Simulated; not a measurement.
# 6 H2O + 1 CO2 in a periodic box: molecular dynamics, part 3 of 3

The plan is to see how the packed molecules move, order and perhaps react. The start is relaxed first. Runs: 300 steps of 0.5 fs under a Langevin thermostat at 1000 K; 400 steps of 0.5 fs at constant energy, with velocities drawn for 1000 K. The molecules were packed at random to 1.141 g/cm³.

DFT PBE, plane waves, PAW, scalar-relativistic, no spin polarisation. Earlier steps stand in the parts before.

**11. Positions and forces**

Positions (Å) and forces (eV/Å):

```xyz
21
Lattice="6.050 0.000 0.000 0.000 6.050 0.000 0.000 0.000 6.050" Properties=species:S:1:pos:R:3:forces:R:3 pbc="T T T" time_fs=40.0 T=1179 dE=-0.4713
O     3.069    2.010    0.720   -0.123    1.739   -1.317
H     3.505    2.889    0.911   -0.373   -1.010   -0.050
H     3.208    1.585    1.550    0.001   -0.943    1.383
O     6.023    5.593    3.704   -1.415    3.106    1.474
H     5.029    5.780    3.773    1.743   -0.147   -0.382
H     6.052    4.724    3.412    0.010   -2.959   -1.269
O     2.031    4.858    0.987   -1.360    0.652    1.764
H     1.358    5.342    0.498   -0.875    0.437    0.382
H     2.590    4.684    0.275    2.263   -1.012   -2.039
O     4.928    3.249    2.250    1.244   -0.692   -0.818
H     4.736    3.007    3.190   -0.192   -0.194   -0.298
H     5.483    2.519    1.825   -0.904    1.103    1.053
O     3.647    3.234    4.579   -1.221   -1.526    0.928
H     3.281    2.375    5.083    1.211    2.086   -0.798
H     2.838    3.474    4.087    0.333   -0.089   -0.083
O     3.381    0.539    2.973   -0.407   -1.646    1.118
H     2.949   -0.049    3.640   -0.046    1.268    0.678
H     3.174   -0.153    2.324    0.161   -0.067   -1.723
C     0.506    1.756    5.400   -0.809   -0.677   -1.543
O    -0.172    1.122    6.230    3.617    3.179   -3.590
O     1.064    2.303    4.425   -2.857   -2.607    5.130
21
Lattice="6.050 0.000 0.000 0.000 6.050 0.000 0.000 0.000 6.050" Properties=species:S:1:pos:R:3:forces:R:3 pbc="T T T" time_fs=80.0 T=881 dE=0.3086
O     3.192    1.939    0.877    2.229   -2.378   -3.737
H     2.406    2.176    1.282   -3.018    0.811    1.027
H     3.012    1.219    0.155    0.203    1.254    2.274
O     6.095    5.535    3.633   -0.189   -0.166   -0.358
H     5.518    6.342    3.534    0.215   -1.462   -0.566
H     5.785    4.822    3.006    0.216    1.155    0.628
O     2.106    4.783    0.928    3.472    0.783    1.152
H     1.212    4.722    1.005   -4.633    0.079    1.168
H     2.178    4.468    0.053    1.020   -0.636   -2.317
O     5.169    2.990    2.312    2.954    2.012   -0.502
H     4.565    3.294    2.947   -1.515    1.143    2.142
H     4.659    2.296    2.000   -1.330   -2.654   -1.840
O     3.388    3.483    4.593   -0.478   -0.434    0.309
H     4.114    3.683    5.192    0.499    0.479    0.182
H     3.004    2.725    5.105    0.215    0.633   -0.603
O     3.681    0.673    3.216   -1.591   -1.877    0.214
H     2.900    1.078    2.829   -0.019    1.451   -0.214
H     3.226   -0.210    3.078    1.356    0.014    0.562
C     0.296    1.723    5.190   -2.493   -3.948    6.718
O    -0.043    1.209    6.153   -1.120   -1.983    2.797
O     0.643    2.292    4.339    4.007    5.723   -9.037
21
Lattice="6.050 0.000 0.000 0.000 6.050 0.000 0.000 0.000 6.050" Properties=species:S:1:pos:R:3:forces:R:3 pbc="T T T" time_fs=120.0 T=934 dE=0.1745
O     2.890    1.639    0.696   -2.969    1.274   -0.224
H     1.834    1.645    0.688    3.394   -0.124    0.429
H     3.124    0.725    0.853   -0.061   -0.805    0.142
O     6.395    5.321    3.482    3.885   -1.878    0.327
H     5.495    5.507    3.394   -2.542    0.081   -0.482
H     6.535    4.312    3.341   -1.019    2.320    0.216
O     2.033    4.791    0.788   -2.614    2.065    2.632
H     1.860    5.119    1.799    0.452   -1.111   -2.936
H     1.162    5.160    0.376    1.992   -0.880    0.655
O     5.389    3.254    2.229   -1.071    0.678   -3.201
H     4.479    3.076    2.499   -0.334   -0.164    0.674
H     5.139    3.585    1.284    0.996   -0.644    1.948
O     3.418    4.009    4.603    0.217   -0.058   -2.102
H     3.654    4.927    4.724    0.186    0.806   -0.425
H     3.461    3.732    5.483   -0.418   -1.403    2.517
O     3.597    0.453    3.662   -1.770    3.237    0.448
H     3.510    1.474    3.649    1.401   -1.534   -0.470
H     2.681    0.481    4.048    0.276   -1.448   -0.233
C     0.206    1.631    5.204    1.391    1.055   -1.153
O    -0.023    1.013    6.229    0.384    1.862   -3.556
O     0.576    2.296    4.229   -1.776   -3.328    4.792
21
Lattice="6.050 0.000 0.000 0.000 6.050 0.000 0.000 0.000 6.050" Properties=species:S:1:pos:R:3:forces:R:3 pbc="T T T" time_fs=160.0 T=1048 dE=-0.1196
O     2.737    1.397    0.662   -2.329   -0.311   -1.649
H     3.495    1.640    1.109    2.571    0.903    1.658
H     2.528    0.490    0.978   -0.220   -0.455   -0.088
O     6.894    5.182    3.391    0.803    3.701   -1.005
H     6.247    5.940    3.211    0.706   -1.897    0.428
H     6.500    4.381    3.623   -1.987   -2.089    0.865
O     1.795    4.995    0.883   -0.863   -1.619    2.537
H     1.467    4.568    1.872    0.813    1.990   -3.454
H     0.983    5.243    0.379    0.533   -0.468    0.740
O     5.216    3.528    1.688   -2.876   -0.834   -2.859
H     4.444    3.413    0.938    2.372    0.185    2.221
H     5.247    4.483    1.592    0.262    0.717    0.233
O     3.701    4.095    4.711   -2.231    0.495    0.612
H     3.555    4.944    4.173    0.276   -0.930    1.033
H     2.791    4.007    5.200    2.214    0.305   -0.978
O     3.406    0.714    3.960   -0.261    0.174    0.623
H     3.070    1.030    4.834    1.288    0.045    0.638
H     2.512    0.724    3.627   -0.689   -0.335   -1.518
C     0.207    1.552    5.392    2.703    2.834   -5.867
O    -0.112    0.725    6.091   -1.939   -2.256    3.384
O     0.646    2.128    4.428   -1.148   -0.152    2.445
21
Lattice="6.050 0.000 0.000 0.000 6.050 0.000 0.000 0.000 6.050" Properties=species:S:1:pos:R:3:forces:R:3 pbc="T T T" time_fs=200.0 T=945 dE=0.1440
O     2.746    1.393    0.712    2.708    0.682    1.343
H     3.752    1.420    0.943   -2.231    0.397   -0.724
H     2.608    0.435    0.691   -0.601   -0.676   -0.187
O     7.076    5.103    3.495   -0.089   -2.977    1.204
H     6.862    5.926    3.104   -1.258    1.459   -0.508
H     6.288    4.499    3.712    1.152    1.610   -0.763
O     1.776    4.930    0.905    0.656   -0.213    2.337
H     1.644    4.794    1.985   -0.191   -0.330   -3.191
H     1.333    4.255    0.358   -0.283    0.157    0.965
O     4.941    3.755    0.913    0.401    1.033    2.396
H     4.786    4.365    0.100    0.489   -1.232    1.329
H     4.470    4.221    1.657    0.715   -0.611   -0.758
O     4.000    3.945    4.981   -4.054    1.676   -0.632
H     3.625    4.841    4.691    0.390   -1.164   -0.113
H     3.293    3.738    5.750    2.004    0.294   -2.030
O     3.391    1.008    4.108   -0.479    0.592   -2.792
H     2.979    1.782    4.498    0.027    0.254    1.613
H     3.115    1.337    3.200    0.812   -1.255    0.498
C     0.155    1.381    5.386   -2.485   -3.073    2.385
O    -0.444    0.566    6.011    1.096    1.416   -0.885
O     0.714    2.146    4.747    1.220    1.962   -1.486
```

Reading of run 2. The temperature starts at 1000 K and averages 1013 K in the second half, where it ranges from 765 to 1233 K. The total energy strays from its start by at most 0.68 meV/atom, 0.5 % of the mean kinetic energy, so a step of 0.5 fs is short enough over this time. Over the second half H atoms stand 1.5 Å (root mean square) from where they began, and the farthest move is 2.4 Å.

**12. Outcome**

The summary covers parts 1 to 3.

| quantity | value |
| --- | --- |
| relaxation of the start | 13 moves, 4.928 eV lower |
| run 1: length | 300 steps of 0.5 fs |
| run 1: temperature, first and last step | 952 and 889 K |
| run 1: temperature, second half | mean 1073 K, from 722 to 1364 K |
| run 1: potential energy, second half | +108 meV/atom from this run's first step |
| run 1: mean square displacement, second half | H 0.938, O 0.248, C 0.074 Å² |
| run 2: length | 400 steps of 0.5 fs |
| run 2: temperature, first and last step | 1000 and 945 K |
| run 2: temperature, second half | mean 1013 K, from 765 to 1233 K |
| run 2: potential energy, second half | -2 meV/atom from this run's first step |
| run 2: largest change of the total energy | 0.68 meV/atom |
| run 2: mean square displacement, second half | H 2.3, O 0.535, C 0.309 Å² |

What this shows: Mean temperatures of the second halves: 1073 K, 1013 K. In the last run: over the second half H atoms stand 1.5 Å (root mean square) from where they began, and the farthest move is 2.4 Å. Averages from a run of 200 fs with 21 atoms are rough. The nuclei move classically, without zero-point motion, which matters most for hydrogen. The settings are cheap ones for dynamics (low accuracy level or one k-point).

Wall time of the runs with 21 atoms in the input: PBE relaxation, 27 s; PBE dynamics run (2 runs), 7.2 to 8.7 min each. They ran on one thread of Intel Xeon Platinum 8488C (Sapphire Rapids). Launch command: `dft run input.yaml --threads 1 --pin off --max-ram 3072MiB --backend cpu --events-out ev --progress --plain --runs-dir out`. This isn't a like-for-like benchmark. The hosts were shared, so the times are rough. The program was a development build.
